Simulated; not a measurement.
# AlC: a trial structure relaxed, part 2 of 2

Where does this trial cell of AlC go when cell and atoms are let free?

DFT PBE, scalar-relativistic, plane waves, PAW.

## 5. Spin check on a coarse mesh

The input, input.yaml:

```yaml
crystal:
  lattice:
    - [1.494429887, 0.8628094976, 2.522734223]
    - [-1.494429887, 0.8628094976, 2.522734223]
    - [0.0, -1.7256189951, 2.522734223]
  atoms:
    - { symbol: Al, position: [0.5, 0.5, 0.5] }
    - { symbol: C, position: [0.0, 0.0, 0.0], spin: 1.0 }
basis:
  ecutwfc: 420
kpoints:
  mp_grid: { grid: [6, 6, 6] }
hamiltonian:
  xc: pbe
scf:
  occupations: { method: gaussian, width: 0.1 }
  lower_state_search: "off"
output:
  forces: true
  stress: true
  eigenvalues: true
  populations: true
magnetization:
  spin_polarized: true
```

Launch:

```bash
$ dft run input.yaml --threads 1 --pin off --max-ram 2048MiB --backend cpu --events-out ev --progress --plain --runs-dir out
```

Standard output (excerpt; [...] marks lines left out):

```text
[...]
SCF converged after 19 iterations
Magnetization: -0.0000 μB (3.5000 up, 3.5000 down)
Absolute magnetization: 0.0000 μB (∫|ρ↑−ρ↓|, with the PAW one-centre terms)
Spin contamination: 0.0000 ħ² per cell (⟨S²⟩ above its minimum at these occupations)
Per-site moments (μB) at R_I (Å): [(-1.383719997554371e-8, 0.8817092606409055), (-1.967679930387228e-7, 0.8817092606409055)]
Free energy (F): -787.471767 eV
[...]
E sigma→0 (E₀):  -787.469502 eV
Entropy (-TS):   -0.004530 eV (-2.265 meV/atom)
Fermi energy:    9.258379 eV
[...]
--- Forces (eV/Å), atoms counted from 1 ---
  atom   1  Al    -0.00000000    -0.00000000    -0.00000000
  atom   2  C     -0.00000000    -0.00000000     0.00000000
[...]
--- Stress (GPa, compression-positive) ---
       -0.244488       0.000000       0.000000
        0.000000      -0.244488      -0.000000
        0.000000      -0.000000      -0.366596
  P = ⅓ Tr σ = -0.2852 GPa (-2.852 kbar)
--- Band table (eV; the first three rows and the last of 64) ---
  k-point 0 ↑: bands = ["-5.0519", "10.5312", "11.0109", "11.0109", "17.3204", "19.7954", "20.5391", "20.5391"]
[...]
--- Löwdin populations: 2 sites ---
  site symbol       q [e]    m [muB]
     0     Al      2.0920     0.0000
     1      C      4.8512    -0.0000
  spilling = 0.008116 (of n_electrons = 7.000000)
```

It took 1.8 s on 1 thread of Arm Neoverse V2, shared host; peak memory 0.24 GiB.

By site:

```csv
atom,Löwdin electrons
Al1,2.09
C2,4.85
```

The same cell is solved with trial moments on C. The largest site moment that stays is 0.00 μB and the cell's total 0.00 μB. The workflow keeps spin only above 0.25 μB on a site, so the next run goes without spin.

## 6. Relaxation on the finer mesh

The end of the coarse run is made exact in the group found at a tolerance of 0.06 Å and reduced to its primitive cell.

The input, input.yaml:

```yaml
crystal:
  lattice:
    - [1.494429887, 0.8628094976, 2.522734223]
    - [-1.494429887, 0.8628094976, 2.522734223]
    - [0.0, -1.7256189951, 2.522734223]
  atoms:
    - { symbol: Al, position: [0.5, 0.5, 0.5] }
    - { symbol: C, position: [0.0, 0.0, 0.0] }
basis:
  ecutwfc: 420
kpoints:
  mp_grid: { grid: [24, 24, 24] }
hamiltonian:
  xc: pbe
scf:
  occupations: { method: gaussian, width: 0.1 }
output:
  forces: true
  stress: true
  eigenvalues: true
  write_density: true
  write_potential: true
  elf: true
  volumetric_format: npy
relax:
  adjacent_minimum: "off"
  f_tol: 0.01
  max_steps: 80
  cell: { stress_tol: 0.05 }
```

Launch:

```bash
$ dft run input.yaml --threads 1 --pin off --max-ram 2048MiB --backend cpu --events-out ev --progress --plain --runs-dir out
```

Standard output:

```text
Warning: RAYON_NUM_THREADS=1 ignored (pool sized by the plan → 1); use --threads N
[... 9 set-up lines as earlier in the session ...]
Crystal: 2 atoms, lattice volume = 19.517 Å³
Basis set: ecut = 420 eV, 369 PW (Γ), exchange–correlation on 48×48×48 points (8 copies of the dense FFT grid, shifted against one another)
Bands: 8, of which v1, the nominal top of the filled ones, is band 4 counted from 1 (3 counted from 0)
[... 1 set-up line as earlier in the session ...]
Space group: R-3m (ITA 166), of the structure as read, at distance tolerance 2.7e-5 Å
k-points: 1313 of 13824
[... 8 set-up lines as earlier in the session ...]
SCF iter   1: F=—  HF=-787.459184 eV  |F-HF|=—  |Δ(HF+E_count)|=         —  Δρ=3.44e-3  dr2=2.29e-3  ethr=1.77e-3  ⟨swp⟩=4.6  Hψ=71533  notcnv=0
preconditioner: auto → none  [metal: Δε(μ)=0.000 eV  Ē_g=14.116 eV  σ=0.100 eV  W_gap=0.00  n_scr=0 (ndim 8)  ℏωp=22.2 eV  f_vac=0.000  D(μ)=1.00/eV (n_scr^D=14)]
SCF iter   2: F=—  HF=-787.458405 eV  |F-HF|=—  |Δ(HF+E_count)|=   7.78e-4  Δρ=8.16e-4  dr2=7.21e-5  ethr=3.27e-5  ⟨swp⟩=1.1  Hψ=21385  notcnv=0
SCF iter   3: F=—  HF=-787.458435 eV  |F-HF|=—  |Δ(HF+E_count)|=   3.00e-5  Δρ=3.97e-4  dr2=1.18e-5  ethr=1.03e-6  ⟨swp⟩=2.0  Hψ=13669  notcnv=0
iter 4 did not close the SCF: its close was put off for the readings that it lacked (scf_convergence_deferred on its scf_iter line)
SCF iter   4: F=-787.458451 eV  HF=-787.458451 eV  |F-HF|=1.39e-7  |Δ(HF+E_count)|=   1.55e-5  Δρ=3.65e-5  dr2=9.70e-8  ethr=1.69e-7  ⟨swp⟩=2.5  Hψ=15294  notcnv=0
iter 5 did not close the SCF: its close was put off for the readings that it lacked (scf_convergence_deferred on its scf_iter line)
SCF iter   5: F=-787.458451 eV  HF=-787.458451 eV  |F-HF|=1.36e-11  |Δ(HF+E_count)|=   1.49e-7  Δρ=2.50e-6  dr2=7.15e-10  ethr=1.39e-9  ⟨swp⟩=2.2  Hψ=14878  notcnv=0
SCF iter   6: F=-787.458451 eV  HF=-787.458451 eV  |F-HF|=1.36e-12  |Δ(HF+E_count)|=  1.48e-10  Δρ=2.51e-7  dr2=7.88e-12  ethr=1.02e-11  ⟨swp⟩=4.2  Hψ=50392  notcnv=0
SCF 1 converged in 6 iterations: F = -787.458451 eV  dr2 = 7.88e-12
relax step   1: F+E_penalty+E_count = -787.45845113 eV  Δ(F+E_penalty+E_count) = +0.000e0 eV  max|allowed force component| = 1.315e-31 eV/Å  Δτ_max = 0.0000 Å  P = -0.612 GPa  Ω = 19.517 Å³  (6 SCF iters, accepted)
Crystal: 2 atoms, lattice volume = 19.487 Å³
Basis set: ecut = 420 eV, 357 PW (Γ), exchange–correlation on 48×48×48 points (8 copies of the dense FFT grid, shifted against one another)
[... 2 set-up lines as earlier in the session ...]
iter 1 solved again at ethr=7.85e-6 eV; its pass at ethr=3.10e-3 eV (dr2=5.49e-4 eV) is discarded
SCF iter   1: F=—  HF=-787.461254 eV  |F-HF|=—  |Δ(HF+E_count)|=         —  Δρ=2.43e-3  dr2=4.81e-4  ethr=7.85e-6  ⟨swp⟩=2.3  Hψ=87310  notcnv=0
preconditioner: auto → none  [metal: Δε(μ)=0.000 eV  Ē_g=14.151 eV  σ=0.100 eV  W_gap=0.00  n_scr=0 (ndim 8)  ℏωp=22.3 eV  f_vac=0.000  D(μ)=1.04/eV (n_scr^D=14)]
SCF iter   2: F=—  HF=-787.461170 eV  |F-HF|=—  |Δ(HF+E_count)|=   8.39e-5  Δρ=9.76e-4  dr2=6.97e-5  ethr=6.87e-6  ⟨swp⟩=1.0  Hψ=10504  notcnv=0
SCF iter   3: F=—  HF=-787.461172 eV  |F-HF|=—  |Δ(HF+E_count)|=   2.49e-6  Δρ=1.20e-4  dr2=1.77e-6  ethr=9.96e-7  ⟨swp⟩=1.0  Hψ=10504  notcnv=0
SCF iter   4: F=-787.461172 eV  HF=-787.461172 eV  |F-HF|=1.05e-7  |Δ(HF+E_count)|=   7.69e-8  Δρ=3.35e-5  dr2=1.89e-7  ethr=2.86e-9  ⟨swp⟩=8.8  Hψ=68175  notcnv=0
SCF 2 converged in 4 iterations: F = -787.461172 eV  dr2 = 1.89e-7
relax step   2: F+E_penalty+E_count = -787.46117213 eV  Δ(F+E_penalty+E_count) = -2.721e-3 eV  max|allowed force component| = 6.245e-31 eV/Å  Δτ_max = 0.0000 Å  P = -0.268 GPa  Ω = 19.487 Å³  energy of the carried Pulay correction = +6.308e-5 eV  (4 SCF iters, dr2 threshold 2.00e-7 eV, accepted)
Crystal: 2 atoms, lattice volume = 19.462 Å³
Basis set: ecut = 420 eV, 345 PW (Γ), exchange–correlation on 48×48×48 points (8 copies of the dense FFT grid, shifted against one another)
iter 1 solved again at ethr=8.63e-6 eV; its pass at ethr=3.10e-3 eV (dr2=6.04e-4 eV) is discarded
SCF iter   1: F=—  HF=-787.462270 eV  |F-HF|=—  |Δ(HF+E_count)|=         —  Δρ=2.57e-3  dr2=5.31e-4  ethr=8.63e-6  ⟨swp⟩=2.3  Hψ=87263  notcnv=0
preconditioner: auto → none  [metal: Δε(μ)=0.001 eV  Ē_g=14.166 eV  σ=0.100 eV  W_gap=0.00  n_scr=0 (ndim 8)  ℏωp=22.3 eV  f_vac=0.000  D(μ)=1.12/eV (n_scr^D=14)]
SCF iter   2: F=—  HF=-787.462180 eV  |F-HF|=—  |Δ(HF+E_count)|=   9.01e-5  Δρ=1.03e-3  dr2=7.78e-5  ethr=7.59e-6  ⟨swp⟩=1.0  Hψ=10504  notcnv=0
SCF iter   3: F=—  HF=-787.462182 eV  |F-HF|=—  |Δ(HF+E_count)|=   2.22e-6  Δρ=1.16e-4  dr2=1.53e-6  ethr=1.11e-6  ⟨swp⟩=1.0  Hψ=10504  notcnv=0
SCF iter   4: F=—  HF=-787.462182 eV  |F-HF|=—  |Δ(HF+E_count)|=   4.70e-8  Δρ=3.45e-5  dr2=2.22e-7  ethr=2.86e-9  ⟨swp⟩=8.6  Hψ=67530  notcnv=0
SCF iter   5: F=-787.462182 eV  HF=-787.462182 eV  |F-HF|=4.45e-10  |Δ(HF+E_count)|=   6.22e-8  Δρ=3.04e-6  dr2=4.55e-10  ethr=2.86e-9  ⟨swp⟩=7.5  Hψ=46435  notcnv=0
SCF 3 converged in 5 iterations: F = -787.462182 eV  dr2 = 4.55e-10
relax step   3: F+E_penalty+E_count = -787.46218194 eV  Δ(F+E_penalty+E_count) = -1.010e-3 eV  max|allowed force component| = 5.259e-31 eV/Å  Δτ_max = 0.0000 Å  P = +0.001 GPa  Ω = 19.462 Å³  energy of the carried Pulay correction = +1.198e-4 eV  (5 SCF iters, dr2 threshold 2.00e-7 eV, accepted)
Basis set: ecut = 420 eV, 339 PW (Γ), exchange–correlation on 48×48×48 points (8 copies of the dense FFT grid, shifted against one another)
iter 1 solved again at ethr=1.08e-7 eV; its pass at ethr=3.10e-3 eV (dr2=7.58e-6 eV) is discarded
SCF iter   1: F=—  HF=-787.462186 eV  |F-HF|=—  |Δ(HF+E_count)|=         —  Δρ=2.87e-4  dr2=6.67e-6  ethr=1.08e-7  ⟨swp⟩=2.4  Hψ=82534  notcnv=0
preconditioner: auto → none  [metal: Δε(μ)=0.003 eV  Ē_g=14.167 eV  σ=0.100 eV  W_gap=0.02  n_scr=0 (ndim 8)  ℏωp=22.3 eV  f_vac=0.000  D(μ)=1.12/eV (n_scr^D=14)]
SCF iter   2: F=—  HF=-787.462194 eV  |F-HF|=—  |Δ(HF+E_count)|=   7.34e-6  Δρ=1.15e-4  dr2=9.76e-7  ethr=9.53e-8  ⟨swp⟩=1.0  Hψ=10504  notcnv=0
SCF iter   3: F=-787.462193 eV  HF=-787.462193 eV  |F-HF|=1.47e-9  |Δ(HF+E_count)|=   7.73e-8  Δρ=1.13e-5  dr2=1.15e-8  ethr=3.26e-10  ⟨swp⟩=5.2  Hψ=45627  notcnv=0
SCF 4 converged in 3 iterations: F = -787.462193 eV  dr2 = 1.15e-8
relax step   4: F+E_penalty+E_count = -787.46219348 eV  Δ(F+E_penalty+E_count) = -1.154e-5 eV  max|allowed force component| = 9.861e-32 eV/Å  Δτ_max = 0.0000 Å  P = -0.001 GPa  Ω = 19.462 Å³  energy of the carried Pulay correction = +1.205e-4 eV  (3 SCF iters, dr2 threshold 2.28e-8 eV, accepted)
[... 1 set-up line as earlier in the session ...]
iter 1 solved again at ethr=1.74e-8 eV; its pass at ethr=3.10e-3 eV (dr2=1.22e-6 eV) is discarded
SCF iter   1: F=—  HF=-787.462234 eV  |F-HF|=—  |Δ(HF+E_count)|=         —  Δρ=7.59e-5  dr2=1.06e-7  ethr=1.74e-8  ⟨swp⟩=3.3  Hψ=103849  notcnv=0
preconditioner: auto → none  [metal: Δε(μ)=0.001 eV  Ē_g=14.167 eV  σ=0.100 eV  W_gap=0.00  n_scr=0 (ndim 8)  ℏωp=22.3 eV  f_vac=0.000  D(μ)=1.12/eV (n_scr^D=14)]
SCF iter   2: F=—  HF=-787.462243 eV  |F-HF|=—  |Δ(HF+E_count)|=   9.20e-6  Δρ=3.90e-5  dr2=2.87e-8  ethr=1.52e-9  ⟨swp⟩=2.0  Hψ=15054  notcnv=0
SCF iter   3: F=—  HF=-787.462243 eV  |F-HF|=—  |Δ(HF+E_count)|=   2.62e-7  Δρ=1.55e-6  dr2=4.60e-10  ethr=4.10e-10  ⟨swp⟩=2.0  Hψ=15075  notcnv=0
SCF iter   4: F=-787.462243 eV  HF=-787.462243 eV  |F-HF|=1.96e-11  |Δ(HF+E_count)|=  1.50e-10  Δρ=4.89e-7  dr2=7.41e-12  ethr=1.00e-12  ⟨swp⟩=3.9  Hψ=49368  notcnv=0
SCF 5 converged in 4 iterations: F = -787.462243 eV  dr2 = 7.41e-12
relax step   5: F+E_penalty+E_count = -787.46224301 eV  Δ(F+E_penalty+E_count) = -4.953e-5 eV  max|allowed force component| = 2.630e-31 eV/Å  Δτ_max = 0.0000 Å  P = -0.003 GPa  Ω = 19.462 Å³  stress off target by 9.98e-2 GPa  SCF on the basis re-selected at this cell (its energy is not comparable with the rows above)  (4 SCF iters)
basis re-selected at this cell: Δ(F+E_penalty+E_count) = -4.953e-5 eV, ΔP = -0.002 GPa vs the last step (what re-selecting the basis moved, of the pressure what is left beyond the Pulay correction that the steps carried, after the strain that the cell walked since its last selection, with what the two solves' SCF thresholds leave and, on support functions, any second-order correction that the steps lacked; it is no measure of the basis error at this ecutwfc). This SCF's stress stands 9.98e-2 GPa from its target on what of the cell is left free (relax.cell.stress_tol is 5.00e-2 GPa) and its largest allowed force component is 2.63e-31 eV/Å (relax.f_tol is 1.00e-2 eV/Å): not within both, so this SCF does not close the relaxation
Crystal: 2 atoms, lattice volume = 19.461 Å³
iter 1 solved again at ethr=1.32e-7 eV; its pass at ethr=3.10e-3 eV (dr2=9.24e-6 eV) is discarded
SCF iter   1: F=—  HF=-787.462247 eV  |F-HF|=—  |Δ(HF+E_count)|=         —  Δρ=3.18e-4  dr2=8.13e-6  ethr=1.32e-7  ⟨swp⟩=2.4  Hψ=82464  notcnv=0
preconditioner: auto → none  [metal: Δε(μ)=0.004 eV  Ē_g=14.168 eV  σ=0.100 eV  W_gap=0.02  n_scr=0 (ndim 8)  ℏωp=22.3 eV  f_vac=0.000  D(μ)=1.13/eV (n_scr^D=14)]
SCF iter   2: F=—  HF=-787.462254 eV  |F-HF|=—  |Δ(HF+E_count)|=   7.07e-6  Δρ=1.27e-4  dr2=1.19e-6  ethr=1.16e-7  ⟨swp⟩=1.0  Hψ=10504  notcnv=0
SCF iter   3: F=-787.462254 eV  HF=-787.462254 eV  |F-HF|=1.86e-9  |Δ(HF+E_count)|=   1.02e-7  Δρ=1.24e-5  dr2=1.34e-8  ethr=3.56e-10  ⟨swp⟩=5.2  Hψ=45813  notcnv=0
SCF 6 converged in 3 iterations: F = -787.462254 eV  dr2 = 1.34e-8
relax step   6: F+E_penalty+E_count = -787.46225408 eV  Δ(F+E_penalty+E_count) = -1.107e-5 eV  max|allowed force component| = 1.643e-31 eV/Å  Δτ_max = 0.0000 Å  P = -0.000 GPa  Ω = 19.461 Å³  energy of the carried Pulay correction = +5.535e-7 eV  (3 SCF iters, dr2 threshold 2.49e-8 eV, accepted)
iter 1 solved again at ethr=1.63e-8 eV; its pass at ethr=3.10e-3 eV (dr2=1.14e-6 eV) is discarded
SCF iter   1: F=—  HF=-787.462246 eV  |F-HF|=—  |Δ(HF+E_count)|=         —  Δρ=1.24e-5  dr2=1.31e-8  ethr=1.63e-8  ⟨swp⟩=3.3  Hψ=104016  notcnv=0
SCF iter   2: F=—  HF=-787.462255 eV  |F-HF|=—  |Δ(HF+E_count)|=   8.48e-6  Δρ=6.33e-6  dr2=3.37e-9  ethr=1.87e-10  ⟨swp⟩=1.7  Hψ=13012  notcnv=0
SCF iter   3: F=—  HF=-787.462255 eV  |F-HF|=—  |Δ(HF+E_count)|=   1.55e-9  Δρ=4.95e-7  dr2=5.17e-11  ethr=4.81e-11  ⟨swp⟩=1.0  Hψ=10504  notcnv=0
SCF iter   4: F=-787.462255 eV  HF=-787.462255 eV  |F-HF|=0.00e0  |Δ(HF+E_count)|=  1.61e-11  Δρ=1.25e-7  dr2=1.29e-12  ethr=1.00e-12  ⟨swp⟩=5.6  Hψ=43247  notcnv=0
SCF 7 converged in 4 iterations: F = -787.462255 eV  dr2 = 1.29e-12
relax step   7: F+E_penalty+E_count = -787.46225468 eV  Δ(F+E_penalty+E_count) = -5.976e-7 eV  max|allowed force component| = 3.780e-31 eV/Å  Δτ_max = 0.0000 Å  P = -0.000 GPa  Ω = 19.461 Å³  stress off target by 2.19e-3 GPa  SCF on the basis re-selected at this cell (its energy is not comparable with the rows above)  (4 SCF iters)
basis re-selected at this cell: Δ(F+E_penalty+E_count) = -5.976e-7 eV, ΔP = -0.000 GPa vs the last step (what re-selecting the basis moved, of the pressure what is left beyond the Pulay correction that the steps carried, after the strain that the cell walked since its last selection, with what the two solves' SCF thresholds leave and, on support functions, any second-order correction that the steps lacked; it is no measure of the basis error at this ecutwfc). This SCF's stress stands 2.19e-3 GPa from its target on what of the cell is left free (relax.cell.stress_tol is 5.00e-2 GPa) and its largest allowed force component is 3.78e-31 eV/Å (relax.f_tol is 1.00e-2 eV/Å): within both
SCF converged after 4 iterations
Free energy (F): -787.462255 eV
Harris-Foulkes:  -787.462255 eV  (|F-HF|=0.00e0)
Internal energy: -787.456628 eV  (E = F + TS)
E sigma→0 (E₀):  -787.459441 eV
Entropy (-TS):   -0.005627 eV (-2.813 meV/atom)
Fermi energy:    9.360411 eV
--- Per-component energies (eV) ---
  E_band       = 28.969447
  E_kinetic    = 113.559271
  E_local      = -69.136213  (includes V_loc(G=0)·N_el)
  E_nonlocal   = 36.622917
  E_hartree    = 23.738684
  E_xc         = -88.897488
  E_vxc        = -90.040322  (∫ρ·V_xc dr)
  E_paw        = -565.968201  (= ΣΔE_a)
  E_vpaw       = -9.513584  (= ΣTr[D̂ρ^β])
  E_aug_tail   = 0.000004  (compensation charges beyond the density's cutoff)
  E_ewald      = -237.375601
  E_smearing   = -0.005627  (= −TS)
  E_closure    = 0.000000  (closes the sum)
  Σ components = -787.462255   (vs F -787.462255, Δ=0.00e0)
--- Forces (eV/Å), atoms counted from 1 ---
  atom   1  Al    -0.00000000     0.00000000    -0.00000000
  atom   2  C      0.00000000     0.00000000     0.00000000
  max |Σ_I F_I| component: 5.59e-31 eV/Å
--- Stress (GPa, compression-positive) ---
        0.000590       0.000000       0.000000
        0.000000       0.000590      -0.000000
        0.000000      -0.000000      -0.002188
  P = ⅓ Tr σ = -0.0003 GPa (-0.003 kbar)
--- Band table (eV; the first three rows and the last of 1313) ---
  k-point 0: bands = ["-5.0417", "10.8875", "10.8880", "10.8880", "17.5393", "20.2776", "20.2786", "20.2786"]
  k-point 1: bands = ["-5.0055", "10.7030", "10.8630", "10.8635", "17.6318", "20.1311", "20.3385", "20.3394"]
  k-point 2: bands = ["-4.8972", "10.1911", "10.7936", "10.7940", "17.8372", "19.8452", "20.5009", "20.5017"]
  k-point 1312: bands = ["-1.1851", "2.0301", "9.8008", "9.8008", "16.4342", "18.5777", "18.5777", "22.3608"]
--- Relaxed structure (5 steps of the walk, 5 accepted, 2 SCFs on fresh bases) ---
  F+E_penalty+E_count = -787.46225468 eV   max|allowed force component| = 3.780e-31 eV/Å   (the final SCF, on the basis selected at the relaxed cell)
  cell:  # Å, volume = 19.4614 Å³
    - [1.50959814583989, 0.8715668958851072, 2.4652545685320986]
    - [-1.50959814583989, 0.8715668958851072, 2.4652545685320986]
    - [1.682021207077951e-33, -1.7431337917213536, 2.4652545685493727]
  atoms:
    - { symbol: Al, position: [0.49999999999999994, 0.49999999999999994, 0.5000000000000001] }
    - { symbol: C, position: [8.242080257158728e-37, 1.1152440345525001e-36, -1.9367339576833223e-36] }
```

Wall time 94 s (1 thread of Arm Neoverse V2, shared host); peak memory 0.56 GiB.

Relaxation path:

| step | energy from step 1 (eV/cell) | largest force component (eV/Å) | pressure (GPa) | volume (Å³) |
| --- | --- | --- | --- | --- |
| 1 | 0.0000 | 0.0000 | -0.61 | 19.52 |
| 2 | -0.0027 | 0.0000 | -0.27 | 19.49 |
| 3 | -0.0037 | 0.0000 | 0.00 | 19.46 |
| 4 | -0.0037 | 0.0000 | 0.00 | 19.46 |
| 5 | -0.0038 | 0.0000 | 0.00 | 19.46 |
| 6 | -0.0038 | 0.0000 | 0.00 | 19.46 |
| 7 | -0.0038 | 0.0000 | 0.00 | 19.46 |

Step 1 is the start. Steps 5, 7 each repeat the geometry before them on a plane-wave basis chosen anew, so the energy can jump there without any move.

Lengths and angles in the start's conventional setting:

|  | before | after | change |
| --- | --- | --- | --- |
| a (Å) | 2.989 | 3.019 | +1.0 % |
| b (Å) | 2.989 | 3.019 | +1.0 % |
| c (Å) | 7.568 | 7.396 | -2.3 % |
| volume (Å³/atom) | 9.76 | 9.73 | -0.3 % |
| shortest distance (Å) | 2.137 | 2.135 | -0.1 % |
| space group (0.01 Å) | R-3m | Fm-3m | changed |

Axes a, b and c in the maps are those of this run's conventional cell (a, b, c = 4.270, 4.270, 4.270 Å).

Density in a lattice plane of the grid's cell (edges 4.27 and 4.27 Å, at 0.000 of the third edge), which holds Al and C.

Values in e/Å³, 12 rows by 12 columns:
```
1.64 1.35 0.73 0.38 0.21 0.10 0.07 0.10 0.21 0.38 0.73 1.35
0.93 0.73 0.42 0.26 0.22 0.21 0.21 0.21 0.22 0.26 0.42 0.73
0.45 0.38 0.26 0.21 0.26 0.38 0.45 0.38 0.26 0.21 0.26 0.38
0.21 0.21 0.22 0.26 0.42 0.73 0.93 0.73 0.42 0.26 0.22 0.21
0.07 0.10 0.21 0.38 0.73 1.35 1.64 1.35 0.73 0.38 0.21 0.10
0.06 0.07 0.21 0.45 0.93 1.64 1.65 1.64 0.93 0.45 0.21 0.07
0.07 0.10 0.21 0.38 0.73 1.35 1.64 1.35 0.73 0.38 0.21 0.10
0.21 0.21 0.22 0.26 0.42 0.73 0.93 0.73 0.42 0.26 0.22 0.21
0.45 0.38 0.26 0.21 0.26 0.38 0.45 0.38 0.26 0.21 0.26 0.38
0.93 0.73 0.42 0.26 0.22 0.21 0.21 0.21 0.22 0.26 0.42 0.73
1.64 1.35 0.73 0.38 0.21 0.10 0.07 0.10 0.21 0.38 0.73 1.35
1.65 1.64 0.93 0.45 0.21 0.07 0.06 0.07 0.21 0.45 0.93 1.64
```
Columns run along the first of these edges and rows up along the second, over one cell in 12 and 12 even steps from the bottom left corner. Atoms in the plane (fractional): Al at (1.00, 0.50), Al at (0.50, 1.00), C at (0.00, 0.00), C at (0.50, 0.50).

ELF in the same plane.

Values, 12 rows by 12 columns:
```
0.45 0.68 0.80 0.69 0.33 0.02 0.02 0.02 0.33 0.69 0.80 0.68
0.82 0.80 0.67 0.43 0.31 0.33 0.39 0.33 0.31 0.43 0.67 0.80
0.79 0.69 0.43 0.29 0.43 0.69 0.79 0.69 0.43 0.29 0.43 0.69
0.39 0.33 0.31 0.43 0.67 0.80 0.82 0.80 0.67 0.43 0.31 0.33
0.02 0.02 0.33 0.69 0.80 0.68 0.45 0.68 0.80 0.69 0.33 0.02
0.06 0.02 0.39 0.79 0.82 0.45 0.01 0.45 0.82 0.79 0.39 0.02
0.02 0.02 0.33 0.69 0.80 0.68 0.45 0.68 0.80 0.69 0.33 0.02
0.39 0.33 0.31 0.43 0.67 0.80 0.82 0.80 0.67 0.43 0.31 0.33
0.79 0.69 0.43 0.29 0.43 0.69 0.79 0.69 0.43 0.29 0.43 0.69
0.82 0.80 0.67 0.43 0.31 0.33 0.39 0.33 0.31 0.43 0.67 0.80
0.45 0.68 0.80 0.69 0.33 0.02 0.02 0.02 0.33 0.69 0.80 0.68
0.01 0.45 0.82 0.79 0.39 0.02 0.06 0.02 0.39 0.79 0.82 0.45
```
Columns run along the first of these edges and rows up along the second, over one cell in 12 and 12 even steps from the bottom left corner. Atoms in the plane (fractional): Al at (1.00, 0.50), Al at (0.50, 1.00), C at (0.00, 0.00), C at (0.50, 0.50).

Both are smooth fields of the valence electrons: close to the nuclei they are not physical.

The highest ELF values outside the cores: 0.84 in the shell around C, 0.8 Å from C.

## 7. A run with other settings

The input, input.yaml:

```yaml
crystal:
  lattice:
    - [1.5095981458, 0.8715668959, 2.4652545685]
    - [-1.5095981458, 0.8715668959, 2.4652545685]
    - [0.0, -1.7431337917, 2.4652545685]
  atoms:
    - { symbol: Xx, position: [0.5, 0.5, 0.5] }
    - { symbol: C, position: [0.0, 0.0, 0.0] }
basis:
  ecutwfc: 420
kpoints:
  mp_grid: { grid: [24, 24, 24] }
hamiltonian:
  xc: pbe
scf:
  occupations: { method: gaussian, width: 0.1 }
  max_iter: 100
output:
  forces: true
  eigenvalues: true
  stress: true
```

Launch:

```bash
$ dft run input.yaml --threads 1 --pin off --max-ram 2048MiB --backend cpu --events-out ev --progress --plain --runs-dir out
```

Standard output:

```text
Error: YAML parse error: error: line 7 column 17: `Xx` is not an element symbol (H … Og, case-exact)
 --> <input>:7:17
  |
5 |     - [0.0, -1.7431337917, 2.4652545685]
6 |   atoms:
7 |     - { symbol: Xx, position: [0.5, 0.5, 0.5] }
  |                 ^ `Xx` is not an element symbol (H … Og, case-exact)
8 |     - { symbol: C, position: [0.0, 0.0, 0.0] }
9 | basis:
  |
```

Run time: 0.02 s. Hardware: 1 thread of Arm Neoverse V2, shared host; peak memory 0.02 GiB.

## 8. Diagnosis

The run ended at the input check. The line that matters: «line 7 column 17: `Xx` is not an element symbol (H … Og, case-exact)»

An atom's symbol is no element symbol as the program reads them.

Fix: write the element's symbol correctly.

## 9. Results

This closing draws on all 2 parts. Changes of volume or cell count from the first structure of part 1.

| quantity | value |
| --- | --- |
| symmetry at the end (tolerance 0.05 Å) | space group Fm-3m (No. 225) |
| conventional cell | a = 4.270 Å, b = 4.270 Å, c = 4.270 Å, α = 90.00°, β = 90.00°, γ = 90.00° |
| volume | 9.73 Å³/atom |
| energy over the elements | +0.49 eV/atom |
| gap on the mesh | none (metal) |

**Reading.** The symmetry goes from space group R-3m (No. 166) to space group Fm-3m (No. 225), and the volume per atom shrinks by 16.4 % from the first guess. The formation energy is positive, so the separate elements lie lower. No finished test with a distortion of lower symmetry is shown, so the end may be a saddle point. Other magnetic orders were not searched.
